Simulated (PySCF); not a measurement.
# NiH4O4−: ligand-field states, part 2 of 2

PySCF 2.14.0. Atoms count from 0. The steps go on from the part before.

## 5. Ligand-field states: state-averaged CASSCF (bond length × 1.04)

What the job is given:

```
{"job": {"kind": "lf", "basis": {"metal": "x2c-TZVPall", "ligand": "x2c-SVPall"}, "nevpt": true, "reuse": true}, "charge": -1, "metal": "Ni", "open_shell": "d7"}
Ni     0.000000     0.000000     0.000000
O      1.086804     1.086804     1.086804
H      0.832888     1.964259     1.398574
O     -1.086804    -1.086804     1.086804
H     -0.832888    -1.964259     1.398574
O     -1.086804     1.086804    -1.086804
H     -1.964259     0.832888    -1.398574
O      1.086804    -1.086804    -1.086804
H      1.964259    -0.832888    -1.398574
```

Level: state-averaged CASSCF of the metal d shell, SC-NEVPT2 on the averaged canonical orbitals, state-interaction spin-orbit coupling.

What it wrote:

```text
basis functions 124, electrons 65, active (7e, 5o)
start from the orbitals of the previous structure
stage 1: DIIS on the effective Fock matrix, level shift 0.30
cycle   1  E = -1818.6491203665  dE = -1.819e+03  max|g| = 5.368e+00
cycle   2  E = -1820.5525435140  dE = -1.903e+00  max|g| = 4.207e-01
cycle   3  E = -1820.6283461679  dE = -7.580e-02  max|g| = 1.762e-01
cycle   4  E = -1820.6813593898  dE = -5.301e-02  max|g| = 2.640e-01
cycle   5  E = -1820.6360807991  dE =  4.528e-02  max|g| = 1.053e-01
cycle   6  E = -1820.6573087528  dE = -2.123e-02  max|g| = 7.981e-02
cycle   7  E = -1820.7086679547  dE = -5.136e-02  max|g| = 1.358e-01
cycle   8  E = -1820.6752953782  dE =  3.337e-02  max|g| = 1.134e-01
cycle   9  E = -1820.5962852493  dE =  7.901e-02  max|g| = 2.126e-01
cycle  10  E = -1820.3759657724  dE =  2.203e-01  max|g| = 3.618e-01
cycle  11  E = -1820.1736155523  dE =  2.024e-01  max|g| = 5.194e-01
cycle  12  E = -1819.9131485920  dE =  2.605e-01  max|g| = 6.896e-01
cycle  13  E = -1819.6282168133  dE =  2.849e-01  max|g| = 8.511e-01
cycle  14  E = -1819.2404866470  dE =  3.877e-01  max|g| = 1.103e+00
cycle  15  E = -1818.9974282727  dE =  2.431e-01  max|g| = 1.161e+00
stage 2: quasi-Newton rotations from the point of smallest gradient
cycle  17  E = -1820.7240207122  dE = -6.671e-02  max|g| = 3.028e-02
cycle  18  E = -1820.7289540064  dE = -4.933e-03  max|g| = 1.676e-02
cycle  19  E = -1820.7294758325  dE = -5.218e-04  max|g| = 1.882e-02
cycle  20  E = -1820.7296273748  dE = -1.515e-04  max|g| = 5.501e-03
cycle  21  E = -1820.7296509459  dE = -2.357e-05  max|g| = 3.664e-04
cycle  22  E = -1820.7296515214  dE = -5.755e-07  max|g| = 1.562e-04
cycle  23  E = -1820.7296516273  dE = -1.059e-07  max|g| = 6.984e-05
cycle  24  E = -1820.7296516382  dE = -1.093e-08  max|g| = 1.899e-05
cycle  25  E = -1820.7296516397  dE = -1.508e-09  max|g| = 8.127e-06
converged average energy = -1820.7296516397

 mult deg   label        CASSCF/cm-1   NEVPT2/cm-1
   4   1   4B                  0.0           0.0
   4   2   4E               4419.3        7092.4
   4   1   4B               6610.8       12539.3
   4   1   4A               8581.7       14280.2
   4   2   4E               9349.4       16145.3
   2   1   2B              20710.9       19375.4
   2   2   2E              20777.9       19411.8
   2   1   2A              20969.4       19758.5
   2   1   2A              21263.9       20141.4
   2   1   2A              22511.4       23687.3
   4   1   4A              24275.5       25920.1
   2   2   2E              24632.0       25962.4
   2   2   2E              27821.8       27285.9
   2   1   2B              25525.4       27347.7
   4   2   4E              25071.7       27599.1
   2   2   2E              28269.5       28498.1
   2   1   2B              28580.3       29972.6
   2   1   2A              29788.5       31287.2
   2   1   2A              29377.8       31882.7
   2   1   2B              30697.8       32598.7
   2   1   2A              32062.0       34132.1
   2   2   2E              32929.7       35455.3
   2   1   2B              34327.2       36191.8
   2   1   2A              33954.1       37972.3
   2   2   2E              33932.6       38943.4
   2   2   2E              37445.1       43017.2
   2   1   2B              38273.3       44123.6
   2   1   2B              47283.3       45448.0
   2   1   2B              49046.9       46978.6
   2   2   2E              48741.8       47011.4
   2   1   2A              40769.4       48350.2
   2   1   2A              50393.1       50179.0
   2   2   2E              51043.1       51347.2
   2   1   2B              73150.8       66620.0
   2   1   2A              73332.8       67040.9
   2   2   2E              75729.9       70907.2
   2   1   2B              77383.7       74099.3

spin-orbit levels / cm-1
      0.00  x2  4B 0.99
     20.00  x2  4B 0.99
   6810.07  x2  4E 0.98
   7093.02  x2  4E 0.99
   7269.96  x2  4E 0.99
   7446.43  x2  4E 0.98
  12425.56  x2  4B 0.94 4E 0.04
  12561.12  x2  4B 0.96
  14129.58  x2  4A 0.85 4E 0.12
  14293.39  x2  4A 0.94 4E 0.04
  15934.74  x2  4E 0.95
  16323.76  x2  4E 0.86 4A 0.11
  16462.32  x2  4E 0.93 4A 0.04
  16712.72  x2  4E 0.96
  19161.31  x2  2B 0.55 2E 0.42
  19361.01  x2  2E 0.82 2A 0.09 2A 0.04
  19771.69  x2  2A 0.70 2A 0.24 2E 0.03
  19983.27  x2  2E 0.55 2B 0.43
  20487.83  x2  2A 0.69 2A 0.19 2E 0.10
  23940.15  x2  2A 0.96
  25733.58  x2  4A 0.87 2E 0.11
  25751.27  x2  2E 0.56 4A 0.37
  25948.88  x2  4A 0.55 2E 0.41
  26189.44  x2  2E 0.93
  27178.58  x2  4E 0.58 2E 0.26 2E 0.09
  27243.80  x2  2E 0.54 4E 0.40
  27272.84  x2  4E 0.58 2B 0.36
  27475.25  x2  4E 0.45 2B 0.39 2E 0.10
  27781.82  x2  4E 0.51 2E 0.37 2E 0.10
  27816.84  x2  2E 0.46 2B 0.21 4E 0.17
```

Wall time 5.5 s (1 thread of Arm Neoverse V2, shared host); peak memory 0.3 GiB.

In short:

| quantity | value |
| --- | --- |
| spin-orbit constant ζ | 665 cm⁻¹ |

Powder susceptibility:

| T (K) | χT (cm³ K/mol) | μ(eff) |
| --- | --- | --- |
| 2 | 1.493 | 3.46 |
| 20 | 2.138 | 4.13 |
| 100 | 2.256 | 4.25 |
| 300 | 2.296 | 4.29 |

## 6. Ligand-field states: state-averaged CASSCF (bond length × 1.08)

What the job is given:

```
{"job": {"kind": "lf", "basis": {"metal": "x2c-TZVPall", "ligand": "x2c-SVPall"}, "nevpt": true, "reuse": true}, "charge": -1, "metal": "Ni", "open_shell": "d7"}
Ni     0.000000     0.000000     0.000000
O      1.128604     1.128604     1.128605
H      0.874688     2.006059     1.440374
O     -1.128604    -1.128604     1.128605
H     -0.874688    -2.006059     1.440374
O     -1.128604     1.128604    -1.128605
H     -2.006059     0.874688    -1.440374
O      1.128604    -1.128604    -1.128605
H      2.006059    -0.874688    -1.440374
```

With the program's defaults for keys left out, this is: state-averaged CASSCF of the metal d shell, SC-NEVPT2 on the averaged canonical orbitals, state-interaction spin-orbit coupling.

What it wrote:

```text
basis functions 124, electrons 65, active (7e, 5o)
start from the orbitals of the previous structure
stage 1: DIIS on the effective Fock matrix, level shift 0.30
cycle   1  E = -1820.3940218432  dE = -1.820e+03  max|g| = 1.792e+00
cycle   2  E = -1820.6253410225  dE = -2.313e-01  max|g| = 1.651e-01
cycle   3  E = -1820.6126140276  dE =  1.273e-02  max|g| = 1.466e-01
cycle   4  E = -1820.6680799127  dE = -5.547e-02  max|g| = 1.398e-01
cycle   5  E = -1820.6752228414  dE = -7.143e-03  max|g| = 9.002e-02
cycle   6  E = -1820.6908749688  dE = -1.565e-02  max|g| = 8.170e-02
cycle   7  E = -1820.5544110442  dE =  1.365e-01  max|g| = 1.841e-01
cycle   8  E = -1820.2796708435  dE =  2.747e-01  max|g| = 4.859e-01
cycle   9  E = -1819.8768611185  dE =  4.028e-01  max|g| = 8.480e-01
cycle  10  E = -1819.4051798213  dE =  4.717e-01  max|g| = 1.189e+00
cycle  11  E = -1819.0545006775  dE =  3.507e-01  max|g| = 1.405e+00
cycle  12  E = -1818.8258891337  dE =  2.286e-01  max|g| = 1.534e+00
cycle  13  E = -1818.7335320245  dE =  9.236e-02  max|g| = 1.581e+00
cycle  14  E = -1818.6851404228  dE =  4.839e-02  max|g| = 1.589e+00
cycle  15  E = -1818.6593772943  dE =  2.576e-02  max|g| = 1.590e+00
stage 2: quasi-Newton rotations from the point of smallest gradient
cycle  17  E = -1820.7120610509  dE = -2.119e-02  max|g| = 5.455e-02
cycle  19  E = -1820.7142982094  dE = -2.237e-03  max|g| = 2.458e-02
cycle  20  E = -1820.7155616383  dE = -1.263e-03  max|g| = 4.628e-03
cycle  21  E = -1820.7156086228  dE = -4.698e-05  max|g| = 1.010e-03
cycle  22  E = -1820.7156116235  dE = -3.001e-06  max|g| = 4.345e-04
cycle  23  E = -1820.7156118644  dE = -2.410e-07  max|g| = 1.480e-04
cycle  24  E = -1820.7156119064  dE = -4.194e-08  max|g| = 4.632e-05
cycle  25  E = -1820.7156119100  dE = -3.606e-09  max|g| = 1.465e-05
cycle  26  E = -1820.7156119103  dE = -3.477e-10  max|g| = 3.769e-06
converged average energy = -1820.7156119103

 mult deg   label        CASSCF/cm-1   NEVPT2/cm-1
   4   1   4B                  0.0           0.0
   4   2   4E               3741.8        6584.9
   4   1   4B               5515.7       11500.0
   4   1   4A               7281.6       13257.8
   4   2   4E               7911.1       14947.3
   2   1   2B              20706.6       19554.4
   2   2   2E              20817.4       19794.5
   2   1   2A              20973.0       19983.3
   2   1   2A              21276.4       20514.6
   2   1   2A              22041.3       23504.8
   4   1   4A              23489.6       25232.9
   2   2   2E              24086.5       25824.6
   4   2   4E              24151.0       26719.2
   2   2   2E              27524.5       27228.9
   2   1   2B              24886.1       27535.3
   2   2   2E              27875.3       27979.0
   2   1   2B              28139.6       29078.6
   2   1   2A              29215.6       30662.1
   2   1   2A              28637.4       31012.7
   2   1   2B              30060.1       32166.3
   2   1   2A              31156.8       33571.3
   2   2   2E              32001.6       34991.1
   2   1   2B              33443.1       35494.2
   2   1   2A              32800.7       36832.7
   2   2   2E              32671.3       37502.2
   2   2   2E              36013.7       41636.6
   2   1   2B              36605.6       42594.4
   2   1   2B              46988.2       45227.1
   2   1   2A              38838.7       46677.6
   2   2   2E              48300.6       46698.6
   2   1   2B              48625.8       46827.0
   2   1   2A              49646.1       49505.8
   2   2   2E              50206.3       50573.7
   2   1   2B              72791.9       66173.2
   2   1   2A              72998.5       66603.1
   2   2   2E              75212.2       70358.7
   2   1   2B              76670.2       73279.9

spin-orbit levels / cm-1
      0.00  x2  4B 0.98
     21.36  x2  4B 0.99
   6308.70  x2  4E 0.98
   6595.30  x2  4E 0.98
   6767.06  x2  4E 0.98
   6945.74  x2  4E 0.98
  11399.62  x2  4B 0.94 4E 0.04
  11532.65  x2  4B 0.96
  13101.47  x2  4A 0.83 4E 0.14
  13285.22  x2  4A 0.94 4E 0.04
  14760.55  x2  4E 0.95
  15174.14  x2  4E 0.85 4A 0.12
  15311.04  x2  4E 0.93 4A 0.04
  15554.29  x2  4E 0.96
  19381.98  x2  2B 0.65 2E 0.33
  19680.38  x2  2E 0.75 2A 0.19
  20030.46  x2  2A 0.63 2A 0.24 2E 0.11
  20312.40  x2  2E 0.65 2B 0.33
  20842.04  x2  2A 0.71 2A 0.17 2E 0.10
  23769.70  x2  2A 0.95
  25092.46  x2  4A 0.90 2E 0.08
  25176.88  x2  4A 0.89 4E 0.04 2E 0.03
  25693.20  x2  2E 0.94 4A 0.04
  26026.48  x2  2E 0.83 4E 0.09 2E 0.03
  26430.18  x2  4E 0.67 2E 0.13 2E 0.12
  26477.97  x2  4E 0.98
  26583.59  x2  4E 0.77 2E 0.18
  27099.45  x2  4E 0.93
  27526.06  x2  2E 0.49 2B 0.30 4E 0.06
  27636.30  x2  2E 0.68 2E 0.14 4E 0.13
```

Wall time 5.6 s (1 thread of Arm Neoverse V2, shared host); peak memory 0.29 GiB.

From this job:

| quantity | value |
| --- | --- |
| spin-orbit constant ζ | 670 cm⁻¹ |

Powder susceptibility:

| T (K) | χT (cm³ K/mol) | μ(eff) |
| --- | --- | --- |
| 2 | 1.510 | 3.48 |
| 20 | 2.160 | 4.16 |
| 100 | 2.293 | 4.28 |
| 300 | 2.337 | 4.32 |

## 7. The runs side by side

From the NEVPT2 states (cm⁻¹; the spread is that of the fitted one-electron ligand-field levels):

| step | setting | ground state | next state | orbital spread | Racah B | ζ | μ(eff), 300 K |
| --- | --- | --- | --- | --- | --- | --- | --- |
| 2 | as given | 4B | 4E at 7818 | 11548 | 1076 | 659 | 4.24 |
| 3 | bond length × 0.92 | 4B | 4E at 10031 | 15430 | 1074 | 638 | 4.14 |
| 4 | bond length × 0.96 | 4B | 4E at 8786 | 13249 | 1073 | 650 | 4.19 |
| 5 | bond length × 1.04 | 4B | 4E at 7092 | 10231 | 1081 | 665 | 4.29 |
| 6 | bond length × 1.08 | 4B | 4E at 6585 | 9230 | 1085 | 670 | 4.32 |

## 8. Outcome

What follows sums up all 2 parts.

```
                                                         quantity       value
            spin-orbit constant ζ (step 2, state-averaged CASSCF)    659 cm⁻¹
ground multiplicity, μ(eff) at 300 K (step 2, 4 donors at 1.81 Å)  4, 4.24 μB
ground multiplicity, μ(eff) at 300 K (step 3, 4 donors at 1.67 Å)  4, 4.14 μB
ground multiplicity, μ(eff) at 300 K (step 4, 4 donors at 1.74 Å)  4, 4.19 μB
ground multiplicity, μ(eff) at 300 K (step 5, 4 donors at 1.88 Å)  4, 4.29 μB
ground multiplicity, μ(eff) at 300 K (step 6, 4 donors at 1.95 Å)  4, 4.32 μB
```

In step 2, χT goes from 1.48 at 2 K to 2.25 cm³ K/mol at 300 K, as higher levels fill or mix in. The spread of the ligand-field levels runs from 9230 cm⁻¹ (bond length × 1.08) to 15430 cm⁻¹ (bond length × 0.92); μ(eff) at 300 K: 4.14 to 4.32 μB.
